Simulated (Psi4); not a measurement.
**revPBE/def2-TZVPP (core potential) run of SbH3 (stibine)**

Aim: the vertical ionisation energy of SbH3 (stibine) at revPBE/def2-TZVPP (core potential), from 2 runs. 

Program for the calculation: Psi4 1.11.

## Step 1: The structure to begin with

The species is SbH3 (4 atoms), meant as a singlet with charge 0. As SMILES, `[SbH3]`. The shape is that of a PBE0-D4/def2-TZVP optimisation.

Bond lengths: Sb1–H2 1.707 Å, Sb1–H3 1.707 Å, Sb1–H4 1.707 Å. Angles: H2–Sb1–H3 91.4°, H2–Sb1–H4 91.4°, H3–Sb1–H4 91.4°.

## Step 2: Energy and gradient at revPBE/def2-TZVPP (core potential)

Input file job.in:

```
memory 2200 MB

molecule {
  0 1
  Sb
  H 1 1.707447
  H 1 1.707458 2 91.39871
  H 1 1.707421 2 91.40138 3 91.43678
  symmetry c1
}

set basis def2-TZVPP
set puream true
set e_convergence 1e-09
set d_convergence 1e-08
set scf_type pk
set dft_radial_points 99
set dft_spherical_points 590

result, w = gradient('revpbe', return_wfn=True)
oeprop(w, 'LOWDIN_CHARGES', 'QUADRUPOLE', 'DIPOLE')
print_variables()
```

Command:

```console
$ psi4 -n 1 job.in job.out
```

job.out:

```text
[...]
    !!!  WARNING: ECP capability is in beta. Please check occupations closely.  !!!
[...]
  Running in c1 symmetry.
[...]
  Nuclear repulsion =   22.034311743075584
[...]
  Multiplicity = 1
[...]
  Nalpha       = 13
  Nbeta        = 13
[...]
    Number of basis functions: 92
[...]
   @RKS iter   1:  -241.73573545372818   -1.15900e+00   9.40154e-03 DIIS/ADIIS
[...]
   @RKS iter  10:  -242.07747370403945   -2.60911e-11   3.02634e-09 DIIS
[...]
    Orbital Energies [Eh]
    ---------------------
    Doubly Occupied:
       1A     -5.495843     2A     -3.764523     3A     -3.764523
       4A     -3.759529     5A     -1.204421     6A     -1.204421
       7A     -1.200237     8A     -1.200237     9A     -1.197579
      10A     -0.528335    11A     -0.305681    12A     -0.305674
      13A     -0.237860
[...]
  @RKS Final Energy:  -242.07747370403945
   => Energetics <=
    Nuclear Repulsion Energy =             22.0343117430755839
    One-Electron Energy =                -465.5307858915136876
    Two-Electron Energy =                 221.9098266386749287
    DFT Exchange-Correlation Energy =     -20.4908261942762699
    Empirical Dispersion Energy =           0.0000000000000000
    VV10 Nonlocal Energy =                  0.0000000000000000
    Total Energy =                       -242.0774737040394484
[...]
  -Total Gradient:
     Atom            X                  Y                   Z
    ------   -----------------  -----------------  -----------------
       1        0.005785069758     0.005629701701     0.005496783784
       2       -0.000304962274    -0.000296574895    -0.005160989044
       3       -0.000305760965    -0.005163579627    -0.000170433457
       4       -0.005179528311    -0.000176598472    -0.000171729920
[...]
 Multipole Moments:
 ------------------------------------------------------------------------------------
     Multipole            Electronic (a.u.)      Nuclear  (a.u.)        Total (a.u.)
 ------------------------------------------------------------------------------------
 L = 1.  Multiply by 2.5417464519 to convert [e a0] to [Debye]
 Dipole X            :         -2.6292511            2.5427670           -0.0864841
 Dipole Y            :         -2.5642292            2.4798476           -0.0843817
 Dipole Z            :         -2.5023734            2.4200342           -0.0823392
 Magnitude           :                                                    0.1462173
 L = 2.  Multiply by 1.3450342976 to convert [e a0^2] to [Debye ang]
 Quadrupole XX       :        -31.5500569           10.2466688          -21.3033881
 Quadrupole XY       :         -0.1257921           -0.4082961           -0.5340882
[...]
```

Run time: 20 s. Hardware: 1 thread of AMD EPYC 7R43 (Zen 3), shared host; peak memory 0.88 GiB.

## Step 3: The doublet cation, same level

Input file input.json:

```json
{
  "schema_name": "qcschema_input",
  "schema_version": 1,
  "molecule": {
    "schema_name": "qcschema_molecule",
    "schema_version": 2,
    "symbols": ["Sb", "H", "H", "H"],
    "geometry": [0.86228203, -0.58543715, -0.87777778, 1.59473988, 0.13643823, 2.18055498, -1.96361442, -1.8602464, 0.01681856, -0.49321852, 2.30905635, -1.31959575],
    "molecular_charge": 1,
    "molecular_multiplicity": 2,
    "fix_symmetry": "c1",
    "fix_com": true,
    "fix_orientation": true
  },
  "driver": "gradient",
  "model": {
    "method": "revpbe",
    "basis": "def2-TZVPP"
  },
  "keywords": {
    "reference": "uks",
    "puream": true,
    "e_convergence": 1e-09,
    "d_convergence": 1e-08,
    "scf_type": "pk",
    "dft_radial_points": 99,
    "dft_spherical_points": 590,
    "maxiter": 100,
    "scf_properties": ["WIBERG_LOWDIN_INDICES", "DIPOLE", "QUADRUPOLE"]
  }
}
```

Command:

```console
$ psi4 --qcschema input.json -n 1 --memory 2200MB
```

stdout (excerpt; [...] marks lines left out):

```text
[...]
    !!!  WARNING: ECP capability is in beta. Please check occupations closely.  !!!
[...]
  Running in c1 symmetry.
[...]
  Nuclear repulsion =   22.034308898789828
[...]
  Multiplicity = 2
[...]
  Nalpha       = 13
  Nbeta        = 12
[...]
    Number of basis functions: 92
[...]
   @UKS iter   1:  -241.53614491903053   -1.03488e+00   7.64018e-03 DIIS/ADIIS
[...]
   @UKS iter  11:  -241.71788293810465   -1.49498e-11   9.83690e-09 DIIS
[...]
   @S^2 Observed:                7.517789237E-01
[...]
  @UKS Final Energy:  -241.71788293810465
   => Energetics <=
    Nuclear Repulsion Energy =             22.0343088987898277
    One-Electron Energy =                -457.9575055048615013
    Two-Electron Energy =                 214.4324462488331733
    DFT Exchange-Correlation Energy =     -20.2271325808661757
    Empirical Dispersion Energy =           0.0000000000000000
    VV10 Nonlocal Energy =                  0.0000000000000000
    Total Energy =                       -241.7178829381046512
[...]
 Multipole Moments:
 ------------------------------------------------------------------------------------
     Multipole            Electronic (a.u.)      Nuclear  (a.u.)        Total (a.u.)
 ------------------------------------------------------------------------------------
 L = 1.  Multiply by 2.5417464519 to convert [e a0] to [Debye]
 Dipole X            :        -18.1617773           18.9703936            0.8086163
 Dipole Y            :         12.3308118          -12.8798063           -0.5489944
 Dipole Z            :         18.4879569          -19.3111111           -0.8231542
 Magnitude           :                                                    1.2778255
 L = 2.  Multiply by 1.3450342976 to convert [e a0^2] to [Debye ang]
 Quadrupole XX       :        -39.3594147           23.7434383          -15.6159764
 Quadrupole XY       :          8.2380525           -8.8791537           -0.6411012
[...]
  -Total Gradient:
     Atom            X                  Y                   Z
    ------   -----------------  -----------------  -----------------
       1        0.023755403676    -0.016120328484    -0.024186533005
       2       -0.016124724384     0.005630566960    -0.000173140820
       3       -0.000609507515     0.014335868324     0.009263695583
       4       -0.007015643469    -0.003848586302     0.015089536750
[...]
```

The result, in JSON:

```text
{
 "driver": "gradient",
 "model": {
  "method": "revpbe",
  "basis": "def2-TZVPP"
 },
 "success": true,
 "return_result": [0.023755403676088416, -0.016120328484202084, -0.024186533004597943, -0.01612472438449504, 0.005630566960200714, -0.00017314082048314194, -0.0006095075151862639, 0.014335868324228666, 0.009263695583465445, -0.007015643469466065, -0.003848586301614526, 0.015089536749800203],
 "properties": {
  "calcinfo_nbasis": 92,
  "calcinfo_nmo": 92,
  "calcinfo_nalpha": 13,
  "calcinfo_nbeta": 12,
  "calcinfo_natom": 4,
  "nuclear_repulsion_energy": 22.034308898789828,
  "return_energy": -241.71788293810465,
  "return_gradient": [0.023755403676088416, -0.016120328484202084, -0.024186533004597943, -0.01612472438449504, 0.005630566960200714, -0.00017314082048314194, -0.0006095075151862639, 0.014335868324228666, 0.009263695583465445, -0.007015643469466065, -0.003848586301614526, 0.015089536749800203],
  "scf_one_electron_energy": -457.9575055048615,
  "scf_two_electron_energy": 214.43244624883317,
  "scf_xc_energy": -20.227132580866176,
  "scf_dipole_moment": [0.8086163018589794, -0.5489944477564404, -0.8231542273927168],
  "scf_total_energy": -241.71788293810465,
  "scf_total_gradient": [0.023755403676088416, -0.016120328484202084, -0.024186533004597943, -0.01612472438449504, 0.005630566960200714, -0.00017314082048314194, -0.0006095075151862639, 0.014335868324228666, 0.009263695583465445, -0.007015643469466065, -0.003848586301614526, 0.015089536749800203],
  "scf_iterations": 11
 }
}
```

Wall time 27 s (1 thread of AMD EPYC 7R43 (Zen 3), shared host); peak memory 0.88 GiB.

## Step 4: Results

Level: revPBE/def2-TZVPP (core potential).

| quantity | value |
| --- | --- |
| singlet SbH3: total energy | -242.07747 Eh |
| singlet SbH3: dipole moment | 0.37 D |
| singlet SbH3: HOMO energy | -6.47 eV |
| singlet SbH3: LUMO energy | -0.84 eV |
| singlet SbH3: HOMO–LUMO gap | 5.64 eV |
| singlet SbH3: largest force on an atom | 0.502 eV/Å |
| doublet cation: total energy | -241.71788 Eh |
| doublet cation: HOMO energy (highest over α and β) | -14.43 eV |
| doublet cation: LUMO energy (lowest over α and β) | -13.10 eV |
| doublet cation: ⟨S²⟩ | 0.752 |
| doublet cation: largest force on an atom | 1.930 eV/Å |
| vertical ionisation energy (to the doublet cation) | 9.785 eV |

Removing an electron at fixed nuclei costs 9.78 eV (944 kJ/mol). The largest force (singlet SbH3) is 0.50 eV/Å: the shape isn't a stationary point for this species at this level. The negative HOMO energy of the first species, 6.47 eV, lies 3.31 eV below that difference.
